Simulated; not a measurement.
# CaZn: the cost of one run

Computed with an electronic-structure code (DFT PBEsol, scalar-relativistic, plane waves, PAW, unless a step's input says otherwise).

## 1. Starting point

It takes space group R-3m (No. 166, trigonal). The conventional cell has a = 4.900 Å, b = 4.900 Å, c = 7.984 Å, α = 90.00°, β = 90.00°, γ = 120.00°. Ca (site symmetry -3m) has 6 Zn at 3.13 Å as nearest neighbours. Around Zn (site symmetry -3m) lie 6 Ca at 3.13 Å.

As a file:

```
Ca Zn
1.0
     2.44998    1.41450    2.66137
    -2.44998    1.41450    2.66137
     0.00000   -2.82900    2.66137
Ca Zn
1 1
Direct
  0.00000 0.00000 0.00000
  0.50000 0.50000 0.50000
```

The structure comes from the Materials Project (structure only).

## 2. Functional and cell changed: r2SCAN

The change: strain xx, yy, zz, yz, xz, xy = +2.3, +2.3, +2.3, +0.0, +0.0, +0.0 %.

input.yaml

```yaml
crystal:
  lattice:
    - [2.5053026867, 1.4464371806, 2.721468502]
    - [-2.5053026867, 1.4464371806, 2.721468502]
    - [0.0, -2.8928743611, 2.721468502]
  atoms:
    - { symbol: Ca, position: [0.0, 0.0, 0.0] }
    - { symbol: Zn, position: [0.5, 0.5, 0.5] }
basis:
  ecutwfc: 500
kpoints:
  mp_grid: { grid: [12, 12, 12] }
hamiltonian:
  xc: r2scan
scf:
  occupations: { method: gaussian, width: 0.1 }
output:
  forces: true
  stress: true
  eigenvalues: true
  populations: true
```

Command:

```bash
$ dft run input.yaml --threads 1 --pin off --max-ram 1331MiB --backend cpu --events-out ev --progress --plain --runs-dir out
```

What time and memory should one allow on 1 thread of an x86-64 CPU, shared host?

About 11 s, with a peak of 0.63 GiB.
